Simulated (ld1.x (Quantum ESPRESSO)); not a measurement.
**A PAW potential for Fe, from input to tests**

Aim: build the potential from the settings below, then test how well it stands in for the atom: other configurations, scattering, ghost states and the plane-wave cutoff that it needs.

Program: ld1.x (Quantum ESPRESSO) 7.5. Reference atom: PBE, scalar-relativistic, spherical and spin-unpolarised. All values are calculated.

## 1. The atom and the settings

Typed settings, in words:

* element: iron (Fe, Z = 26)
* type: PAW
* frozen core: [Ne]
* valence charge: 16
* reference configuration: 3s2 3p6 3d6 4s2 4p0
* partial waves: 3s (bound): rcut 1.10, rcutus 1.45 bohr; 4s (bound): rcut 1.10, rcutus 1.45 bohr; 3p (bound): rcut 1.60, rcutus 1.85 bohr; 4p (bound, empty): rcut 1.60, rcutus 1.85 bohr; 3d (bound): rcut 1.45, rcutus 1.80 bohr; 3d channel at -0.05 Ry: rcut 1.45, rcutus 1.80 bohr; 4f channel at 0.5 Ry: rc 1.85 bohr
* local potential: the f channel
* core correction: a·sin(br)/r model core inside 0.90 bohr
* augmentation charge: BG, radius 1.10 bohr

An earlier all-electron run gives the scale for the radii.

All-electron outer shells of the reference configuration (PBE, scalar-relativistic, ld1.x):

```json
{"shell": "2s", "level (eV)": "-819.73", "outermost node (bohr)": "0.08", "outermost maximum (bohr)": "0.22"}
{"shell": "2p", "level (eV)": "-698.45", "outermost node (bohr)": "–", "outermost maximum (bohr)": "0.18"}
{"shell": "3s", "level (eV)": "-94.02", "outermost node (bohr)": "0.33", "outermost maximum (bohr)": "0.70"}
{"shell": "3p", "level (eV)": "-60.04", "outermost node (bohr)": "0.30", "outermost maximum (bohr)": "0.72"}
{"shell": "3d", "level (eV)": "-7.50", "outermost node (bohr)": "–", "outermost maximum (bohr)": "0.71"}
{"shell": "4s", "level (eV)": "-5.29", "outermost node (bohr)": "1.00", "outermost maximum (bohr)": "2.41"}
{"shell": "4p", "level (eV)": "-1.33", "outermost node (bohr)": "1.10", "outermost maximum (bohr)": "3.33"}
```

## 2. Generating the potential

Fe.in

```
 &input
   title='Fe', zed=26., rel=1, dft='PBE', iswitch=3,
   config='[Ar] 3d6 4s2 4p0 4f-2',
   nld=4, rlderiv=2.00, eminld=-9.0, emaxld=5.0, deld=0.04
 /
 &inputp
   pseudotype=3, lpaw=.true., tm=.true., lloc=3,
   nlcc=.true., rcore=0.90,
   which_augfun='BG', rmatch_augfun=1.10,
   file_pseudopw='Fe.UPF', file_wfcaegen='ae.wfc', file_wfcncgen='nc.wfc', file_beta='beta', file_chi='chi', file_wfcusgen='us.wfc'
 /
7
3S  1  0   2.00   0.00  1.10  1.45  0.0
4S  2  0   2.00   0.00  1.10  1.45  0.0
3P  2  1   6.00   0.00  1.60  1.85  0.0
4P  3  1   0.00   0.00  1.60  1.85  0.0
3D  3  2   6.00   0.00  1.45  1.80  0.0
3D  3  2   0.00  -0.05  1.45  1.80  0.0
4F  4  3  -2.00   0.50  1.85  1.85  0.0
 &test
   configts(1)='3s2 3p6 3d6 4s2 4p0'
 /
```

Launch:

```console
$ ld1.x < Fe.in > Fe.out
```

What the program wrote to Fe.out (without the banner and most projector matrices):

```text
     Program LD1 v.7.5
     --------------------------- All-electron run ----------------------------

     Fe
     scalar relativistic calculation

     atomic number is 26.00
     dft =PBE   lsd =0 sic =0 latt =0  beta=0.20 tr2=1.0E-14
     Exchange-correlation= PBE
                           (   1   4   3   4   0   0   0)
     mesh =1191 r(mesh) = 101.18024 a.u. xmin = -7.00 dx = 0.01250
     1 Ry =  13.60569312 eV, c = 137.03599908

     n l     nl                  e(Ry)          e(Ha)          e(eV)
     1 0     1S 1( 2.00)      -514.4115      -257.2057     -6998.9247
     2 0     2S 1( 2.00)       -60.2488       -30.1244      -819.7264
     2 1     2P 1( 6.00)       -51.3354       -25.6677      -698.4539
     3 0     3S 1( 2.00)        -6.9102        -3.4551       -94.0175
     3 1     3P 1( 6.00)        -4.4131        -2.2065       -60.0427
     3 2     3D 1( 6.00)        -0.5516        -0.2758        -7.5048
     4 0     4S 1( 2.00)        -0.3889        -0.1945        -5.2918
     4 1     4P 1( 0.00)        -0.0974        -0.0487        -1.3253

     final scf error:  5.6E-15 reached in  30 iterations

     Etot =   -2544.902313 Ry,   -1272.451157 Ha,  -34625.159902 eV

     Ekin =    2575.339029 Ry,    1287.669514 Ha,   35039.272513 eV
     Encl =   -6085.383349 Ry,   -3042.691675 Ha,  -82795.858387 eV
     Eh   =    1076.231767 Ry,     538.115884 Ha,   14642.879154 eV
     Exc  =    -111.089760 Ry,     -55.544880 Ha,   -1511.453182 eV

     normalization and overlap integrals

     s(1S/1S) =  1.000000  <r> =   0.0585  <r2> =    0.0046  r(max) =   0.0385
     s(2S/2S) =  1.000000  <r> =   0.2669  <r2> =    0.0841  r(max) =   0.2213
     s(2P/2P) =  1.000000  <r> =   0.2355  <r2> =    0.0682  r(max) =   0.1790
     s(3S/3S) =  1.000000  <r> =   0.8106  <r2> =    0.7587  r(max) =   0.6990
     s(3P/3P) =  1.000000  <r> =   0.8577  <r2> =    0.8683  r(max) =   0.7167
     s(3D/3D) =  1.000000  <r> =   1.1409  <r2> =    1.7649  r(max) =   0.7078
     s(4S/4S) =  1.000000  <r> =   2.9886  <r2> =   10.4166  r(max) =   2.4095
     s(4P/4P) =  1.000000  <r> =   4.4716  <r2> =   24.1571  r(max) =   3.3348

     ------------------------ End of All-electron run ------------------------

     --------------------- Generating PAW atomic setup --------------------

      Generating local pot.: lloc=3, matching radius rcloc =   1.8500

      Computing core charge for nlcc:

       r > 0.91 : true rho core
       r < 0.91 : rho core = a sin(br)/r    a=   0.07  b=   3.20

      Integrated core pseudo-charge :   0.02
      Wfc-us  3S rcutus= 1.443  Estimated cut-off energy=    26.43 Ry
      Wfc-us  4S rcutus= 1.443  Estimated cut-off energy=    54.43 Ry
      Wfc-us  3P rcutus= 1.853  Estimated cut-off energy=    25.57 Ry
      Wfc-us  4P rcutus= 1.853  Estimated cut-off energy=    19.62 Ry
      Wfc-us  3D rcutus= 1.807  Estimated cut-off energy=    35.82 Ry
      Wfc-us  3D rcutus= 1.807  Estimated cut-off energy=    46.10 Ry

     Required augmentation: BG   radius:    1.100000
     Message from routine us2paw:
     WARNING: using Bloechl style augmentation functions is not a good idea, as analytical overlap are not implemented in pwscf: use BESSEL or GAUSS instead.
     Message from routine us2paw:
     WARNING: using Bloechl style augmentation functions is not a good idea, as analytical overlap are not implemented in pwscf: use BESSEL or GAUSS instead.
     Message from routine us2paw:
     WARNING: using Bloechl style augmentation functions is not a good idea, as analytical overlap are not implemented in pwscf: use BESSEL or GAUSS instead.
     Message from routine us2paw:
     WARNING: using Bloechl style augmentation functions is not a good idea, as analytical overlap are not implemented in pwscf: use BESSEL or GAUSS instead.
     [... 1 repeated line left out ...]
     WARNING: using Bloechl style augmentation functions is not a good idea, as analytical overlap are not implemented in pwscf: use BESSEL or GAUSS instead.
     [... 1 repeated line left out ...]
     WARNING: using Bloechl style augmentation functions is not a good idea, as analytical overlap are not implemented in pwscf: use BESSEL or GAUSS instead.
     [... 1 repeated line left out ...]
     WARNING: using Bloechl style augmentation functions is not a good idea, as analytical overlap are not implemented in pwscf: use BESSEL or GAUSS instead.
     [... 1 repeated line left out ...]
     WARNING: using Bloechl style augmentation functions is not a good idea, as analytical overlap are not implemented in pwscf: use BESSEL or GAUSS instead.
     [... 1 repeated line left out ...]
     WARNING: using Bloechl style augmentation functions is not a good idea, as analytical overlap are not implemented in pwscf: use BESSEL or GAUSS instead.
     [... 1 repeated line left out ...]
     WARNING: using Bloechl style augmentation functions is not a good idea, as analytical overlap are not implemented in pwscf: use BESSEL or GAUSS instead.
     [... 1 repeated line left out ...]
     WARNING: using Bloechl style augmentation functions is not a good idea, as analytical overlap are not implemented in pwscf: use BESSEL or GAUSS instead.
     [... 1 repeated line left out ...]
     WARNING: using Bloechl style augmentation functions is not a good idea, as analytical overlap are not implemented in pwscf: use BESSEL or GAUSS instead.
     [... 1 repeated line left out ...]
     WARNING: using Bloechl style augmentation functions is not a good idea, as analytical overlap are not implemented in pwscf: use BESSEL or GAUSS instead.
     [... 1 repeated line left out ...]
     WARNING: using Bloechl style augmentation functions is not a good idea, as analytical overlap are not implemented in pwscf: use BESSEL or GAUSS instead.
     [... 1 repeated line left out ...]
     WARNING: using Bloechl style augmentation functions is not a good idea, as analytical overlap are not implemented in pwscf: use BESSEL or GAUSS instead.
     [... 1 repeated line left out ...]
     WARNING: using Bloechl style augmentation functions is not a good idea, as analytical overlap are not implemented in pwscf: use BESSEL or GAUSS instead.
     [... 1 repeated line left out ...]
     WARNING: using Bloechl style augmentation functions is not a good idea, as analytical overlap are not implemented in pwscf: use BESSEL or GAUSS instead.
     [... 1 repeated line left out ...]
     WARNING: using Bloechl style augmentation functions is not a good idea, as analytical overlap are not implemented in pwscf: use BESSEL or GAUSS instead.
     [... 1 repeated line left out ...]
     WARNING: using Bloechl style augmentation functions is not a good idea, as analytical overlap are not implemented in pwscf: use BESSEL or GAUSS instead.
     [... 1 repeated line left out ...]
     WARNING: using Bloechl style augmentation functions is not a good idea, as analytical overlap are not implemented in pwscf: use BESSEL or GAUSS instead.
     [... 1 repeated line left out ...]
     WARNING: using Bloechl style augmentation functions is not a good idea, as analytical overlap are not implemented in pwscf: use BESSEL or GAUSS instead.
     [... 1 repeated line left out ...]
     WARNING: using Bloechl style augmentation functions is not a good idea, as analytical overlap are not implemented in pwscf: use BESSEL or GAUSS instead.
     [... 1 repeated line left out ...]
     WARNING: using Bloechl style augmentation functions is not a good idea, as analytical overlap are not implemented in pwscf: use BESSEL or GAUSS instead.
     [... 1 repeated line left out ...]
     WARNING: using Bloechl style augmentation functions is not a good idea, as analytical overlap are not implemented in pwscf: use BESSEL or GAUSS instead.
     [... 1 repeated line left out ...]
     WARNING: using Bloechl style augmentation functions is not a good idea, as analytical overlap are not implemented in pwscf: use BESSEL or GAUSS instead.
     [... 1 repeated line left out ...]
     WARNING: using Bloechl style augmentation functions is not a good idea, as analytical overlap are not implemented in pwscf: use BESSEL or GAUSS instead.
     Gaussians generated with zeta:    25.571410

     Estimated PAW energy = -328.605784 Ryd

     The PAW screened D coefficients
     0.73511     1.63237     0.00000     0.00000     0.00000     0.00000
     1.63237     0.47787     0.00000     0.00000     0.00000     0.00000
     0.00000     0.00000    -3.61552    -0.33949     0.00000     0.00000
     0.00000     0.00000    -0.33949     0.04684     0.00000     0.00000
     0.00000     0.00000     0.00000     0.00000    -1.00192    -0.51329
     0.00000     0.00000     0.00000     0.00000    -0.51329    -0.26343

     The PAW descreened D coefficients (US)
     2.21786    -5.19157     0.00000     0.00000     0.00000     0.00000
    -5.19157    -4.17106     0.00000     0.00000     0.00000     0.00000
     0.00000     0.00000    27.60055     4.76391     0.00000     0.00000
     0.00000     0.00000     4.76391     0.51841     0.00000     0.00000
     0.00000     0.00000     0.00000     0.00000    23.33400    13.60597
     0.00000     0.00000     0.00000     0.00000    13.60597     7.96156

     ------------------- End of pseudopotential generation -------------------

     [... the all-electron block is printed once more ...]


     Computing logarithmic derivative in   2.01008
     Computing logarithmic derivative in   2.01008
     Computing the partial wave expansion
     R is outside the sphere for l=    0 j= 0.00
     R is outside the sphere for l=    0 j= 0.00
     R is outside the sphere for l=    1 j= 0.00
     R is outside the sphere for l=    1 j= 0.00
     R is outside the sphere for l=    2 j= 0.00
     R is outside the sphere for l=    2 j= 0.00
       no projector for channel:   3

     ---------------------- Testing the pseudopotential ----------------------

     Fe
     scalar relativistic calculation

     atomic number is 26.00   valence charge is 16.00
     dft = SLA  PW   PBX  PBC   lsd =0 sic =0 latt =0  beta=0.20 tr2=1.0E-14
     mesh =1191 r(mesh) = 101.18024 xmin = -7.00 dx = 0.01250

     n l     nl             e AE (Ry)        e PS (Ry)    De AE-PS (Ry)
     1 0     3S   1( 2.00)       -6.91016       -6.91029        0.00012
     2 1     3P   1( 6.00)       -4.41305       -4.41270       -0.00036
     3 2     3D   1( 6.00)       -0.55159       -0.55131       -0.00028
     2 0     4S   1( 2.00)       -0.38894       -0.38898        0.00004
     3 1     4P   1( 0.00)       -0.09741       -0.09738       -0.00003

     eps = 8.8E-15  iter = 17

     Etot =   -2544.902313 Ry,   -1272.451157 Ha,  -34625.159902 eV
     Etotps =  -328.605779 Ry,    -164.302890 Ha,   -4470.909390 eV

     Ekin =     280.083087 Ry,     140.041544 Ha,    3810.724537 eV
     Encl =    -708.433600 Ry,    -354.216800 Ha,   -9638.730159 eV
     Ehrt =     210.834159 Ry,     105.417080 Ha,    2868.544873 eV
     Ecxc =    -111.089426 Ry,     -55.544713 Ha,   -1511.448641 eV
     (Ecc =      -0.008786 Ry,      -0.004393 Ha,      -0.119544 eV)

     ---------------------- End of pseudopotential test ----------------------
```

Wall time 1.9 s (1 thread of Neoverse-V1, shared host). This counts the later configuration tests of the new file too.

All-electron and pseudo partial waves u(r) = r·R(r), from the program's wave files:

```csv
r (bohr),4s AE,4s PS
0.093,0.0470,-0.2032
0.185,0.1637,-0.3813
0.278,0.0680,-0.5190
0.370,-0.0850,-0.6005
0.463,-0.2057,-0.6227
0.555,-0.2645,-0.5885
0.648,-0.2665,-0.5077
0.740,-0.2259,-0.3962
0.833,-0.1574,-0.2675
0.925,-0.0750,-0.1385
1.018,0.0138,-0.0166
1.110,0.1012,0.0901
1.203,0.1850,0.1826
1.295,0.2612,0.2612
1.388,0.3304,0.3305
1.480,0.3907,0.3907
1.573,0.4434,0.4434
1.665,0.4877,0.4877
1.758,0.5251,0.5251
1.850,0.5554,0.5554
1.943,0.5798,0.5798
2.035,0.5984,0.5984
2.128,0.6122,0.6122
2.220,0.6214,0.6214
2.313,0.6268,0.6268
2.405,0.6286,0.6286
```

(Continued in part 2 of 2.)
